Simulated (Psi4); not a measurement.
# SiNHF3 (SMILES [NH][Si](F)(F)F) at UPBE/6-31G(d) (spherical functions)

Aim: the energy change on altering one bond length of SiNHF3 at UPBE/6-31G* (spherical functions), from 2 runs. 

Program for the calculation: Psi4 1.11.

4 further runs of the same task are left out: 3 that didn't finish, 1 set aside as unsound or not needed.

## 1. The molecule

SiNHF3: 6 atoms, total charge 0, spin state doublet. SMILES: `[NH][Si](F)(F)F`. The coordinates come from a PBE0-D4/def2-TZVP relaxation.

Bond lengths: N1–Si2 1.723 Å, Si2–F3 1.568 Å, Si2–F4 1.573 Å, Si2–F5 1.573 Å, N1–H6 1.021 Å. Angles: N1–Si2–F3 109.4°, N1–Si2–F4 111.5°, N1–Si2–F5 111.4°, F3–Si2–F4 107.8°, F3–Si2–F5 107.8°, F4–Si2–F5 108.9°, Si2–N1–H6 114.3°.

## 2. Energy and gradient at UPBE/6-31G(d) (spherical functions)

The input, job.inp:

```
memory 2200 mb

molecule {
  0 2
  N     -0.974500     0.604600     0.713900
  Si     0.193600    -0.089600    -0.346100
  F     -0.087100     0.387600    -1.812600
  F      0.123100    -1.661400    -0.330200
  F      1.652300     0.359600     0.035600
  H     -0.865300     0.335400     1.693200
  symmetry c1
  no_reorient
  no_com
}

set {
  basis                6-31G*
  reference            uks
  puream               true
  e_convergence        1e-09
  d_convergence        1e-08
  scf_type             pk
  dft_radial_points    99
  dft_spherical_points 590
  maxiter              100
}

e_tot, wfn = gradient("pbe", return_wfn=True)
oeprop(wfn, "QUADRUPOLE", "MULLIKEN_CHARGES", "LOWDIN_CHARGES", title="PBE")
print_variables()
```

Started as:

```console
$ psi4 -n 1 job.inp job.out
```

job.out:

```text
[...]
  Running in c1 symmetry.
[...]
  Nuclear repulsion =  256.064953319374581
[...]
  Multiplicity = 2
[...]
  Nalpha       = 25
  Nbeta        = 24
[...]
    Number of basis functions: 76
[...]
   @UKS iter   1:  -643.77373591794912   -3.01117e-01   9.62575e-03 DIIS/ADIIS
[...]
   @UKS iter  13:  -643.97836334889337   -1.59162e-12   3.08967e-09 DIIS
[...]
   @S^2 Observed:                7.522387640E-01
[...]
    Orbital Energies [Eh]
    ---------------------
    Alpha Occupied:
       1A    -65.523693     2A    -24.288191     3A    -24.288092
       4A    -24.282150     5A    -14.049888     6A     -5.156321
       7A     -3.568991     8A     -3.568736     9A     -3.566078
      10A     -1.127147    11A     -1.100937    12A     -1.097088
      13A     -0.797636    14A     -0.525267    15A     -0.460148
      16A     -0.455977    17A     -0.445964    18A     -0.399368
      19A     -0.397560    20A     -0.394563    21A     -0.381678
      22A     -0.369584    23A     -0.357534    24A     -0.303459
      25A     -0.283143
    Alpha Virtual:
[...]
  @UKS Final Energy:  -643.97836334889337
   => Energetics <=
    Nuclear Repulsion Energy =            256.0649533193745810
    One-Electron Energy =               -1403.9503941258167288
    Two-Electron Energy =                 563.1723820825100120
    DFT Exchange-Correlation Energy =     -59.2653046249612174
    Empirical Dispersion Energy =           0.0000000000000000
    VV10 Nonlocal Energy =                  0.0000000000000000
    Total Energy =                       -643.9783633488933674
[...]
  -Total Gradient:
     Atom            X                  Y                   Z
    ------   -----------------  -----------------  -----------------
       1        0.010537026369    -0.008471313677     0.002012325391
       2        0.007878689736    -0.004320708484    -0.008325673602
       3        0.005126817507    -0.008071745345     0.023298266208
       4        0.001445917297     0.025702820472    -0.000546696795
       5       -0.023762821859    -0.007570249782    -0.006603860545
       6       -0.001232267143     0.002834317013    -0.009963865870
[...]
 Multipole Moments:
 ------------------------------------------------------------------------------------
     Multipole            Electronic (a.u.)      Nuclear  (a.u.)        Total (a.u.)
 ------------------------------------------------------------------------------------
 L = 1.  Multiply by 2.5417464519 to convert [e a0] to [Debye]
 Dipole X            :        -19.2967724           19.3097885            0.0130161
 Dipole Y            :          9.1474038           -9.2872480           -0.1398442
 Dipole Z            :         33.0377630          -32.3515444            0.6862187
 Magnitude           :                                                    0.7004440
 L = 2.  Multiply by 1.3450342976 to convert [e a0^2] to [Debye ang]
 Quadrupole XX       :       -142.5535140          116.7614893          -25.7920247
 Quadrupole XY       :          6.1517295           -5.1935901            0.9581394
[...]
  Mulliken Charges: (a.u.)
   Center  Symbol    Alpha    Beta     Spin     Total
       1     N     4.24661  3.26070  0.98591 -0.50731
       2    SI     6.43404  6.42662  0.00742  1.13933
       3     F     4.66418  4.65917  0.00502 -0.32335
       4     F     4.67047  4.65357  0.01690 -0.32405
       5     F     4.67055  4.65331  0.01723 -0.32386
       6     H     0.31414  0.34662 -0.03248  0.33924
   Total alpha = 25.00000, Total beta = 24.00000, Total charge =  0.00000
  Lowdin Charges: (a.u.)
   Center  Symbol    Alpha    Beta     Spin     Total
[...]
```

Wall time 30 s (1 thread of Intel Xeon Platinum 8259CL at 2.50GHz (Skylake/Cascade Lake), shared host); peak memory 0.89 GiB.

## 3. The distorted shape at the same level

The input, calc.in:

```
memory 2200 MB

molecule {
  0 2
  N
  Si 1 1.72336
  F 2 2.8215 1 109.35568
  F 2 1.573461 1 111.45729 3 -119.08008
  F 2 1.573303 4 108.92336 1 123.25914
  H 1 1.02148 2 114.2715 5 -61.41827
  symmetry c1
}

set basis 6-31G*
set reference uks
set puream true
set e_convergence 1e-09
set d_convergence 1e-08
set scf_type pk
set dft_radial_points 99
set dft_spherical_points 590
set maxiter 100

E, wfn = gradient("pbe", return_wfn=True)
oeprop(wfn, "LOWDIN_CHARGES", "QUADRUPOLE", "MAYER_INDICES", title="PBE")
```

Started as:

```console
$ psi4 calc.in calc.out -n 1
```

calc.out, shortened:

```text
[...]
  Running in c1 symmetry.
[...]
  Nuclear repulsion =  223.153985263017375
[...]
  Multiplicity = 2
[...]
  Nalpha       = 25
  Nbeta        = 24
[...]
    Number of basis functions: 76
[...]
   @UKS iter   1:  -643.18882354889456   -8.74791e-02   1.37375e-02 DIIS/ADIIS
[...]
   @UKS iter  28:  -643.79202890520082   -2.44427e-11   5.51807e-09 DIIS
[...]
   @S^2 Observed:                7.574786574E-01
[...]
  @UKS Final Energy:  -643.79202890520082
   => Energetics <=
    Nuclear Repulsion Energy =            223.1539852630173755
    One-Electron Energy =               -1337.7099683333317444
    Two-Electron Energy =                 529.8206756204665453
    DFT Exchange-Correlation Energy =     -59.0567214553530206
    Empirical Dispersion Energy =           0.0000000000000000
    VV10 Nonlocal Energy =                  0.0000000000000000
    Total Energy =                       -643.7920289052008229
[...]
  -Total Gradient:
     Atom            X                  Y                   Z
    ------   -----------------  -----------------  -----------------
       1       -0.000287627913     0.028462585805    -0.003772555870
       2        0.000209349811     0.034257762078     0.020600618080
       3       -0.000003017784    -0.053274706402     0.017846891568
       4        0.019107022884     0.001197976582    -0.017232143116
       5       -0.019222565958     0.001223924114    -0.017197150249
       6        0.000205380546    -0.011803554003    -0.000185095360
[...]
 Multipole Moments:
 ------------------------------------------------------------------------------------
     Multipole            Electronic (a.u.)      Nuclear  (a.u.)        Total (a.u.)
 ------------------------------------------------------------------------------------
 L = 1.  Multiply by 2.5417464519 to convert [e a0] to [Debye]
 Dipole X            :          0.0039195           -0.0080096           -0.0040902
 Dipole Y            :          0.0683467            1.6179645            1.6863112
 Dipole Z            :          3.2019670           -3.7207562           -0.5187893
 Magnitude           :                                                    1.7643142
 L = 2.  Multiply by 1.3450342976 to convert [e a0^2] to [Debye ang]
 Quadrupole XX       :       -129.9766731          105.3650345          -24.6116387
 Quadrupole XY       :         -0.0041058           -0.0044755           -0.0085814
[...]
```

Run time: 51 s. Hardware: 1 thread of Intel Xeon Platinum 8259CL at 2.50GHz (Skylake/Cascade Lake), shared host; peak memory 0.83 GiB.

## 4. What came out

Level: UPBE/6-31G* (spherical functions).

| quantity | value |
| --- | --- |
| first shape: total energy | -643.97836 Eh |
| first shape: dipole moment | 1.78 D |
| first shape: HOMO energy (highest over α and β) | -7.19 eV |
| first shape: LUMO energy (lowest over α and β) | -5.64 eV |
| first shape: ⟨S²⟩ | 0.752 |
| first shape: largest force on an atom | 1.327 eV/Å |
| distorted shape: total energy | -643.79203 Eh |
| distorted shape: dipole moment | 4.48 D |
| distorted shape: HOMO energy (highest over α and β) | -6.52 eV |
| distorted shape: LUMO energy (lowest over α and β) | -6.33 eV |
| distorted shape: ⟨S²⟩ | 0.757 |
| distorted shape: largest force on an atom | 2.889 eV/Å |
| energy change with the Si2–F3 bond stretched from 1.568 to 2.821 Å | 5.070 eV |

In words: With the Si2–F3 bond stretched from 1.568 to 2.821 Å the energy rises by 5.07 eV (489 kJ/mol). The first shape isn't relaxed at this level, so the change isn't measured from a minimum. The largest force (first shape) is 1.33 eV/Å: the shape isn't a stationary point for this species at this level.
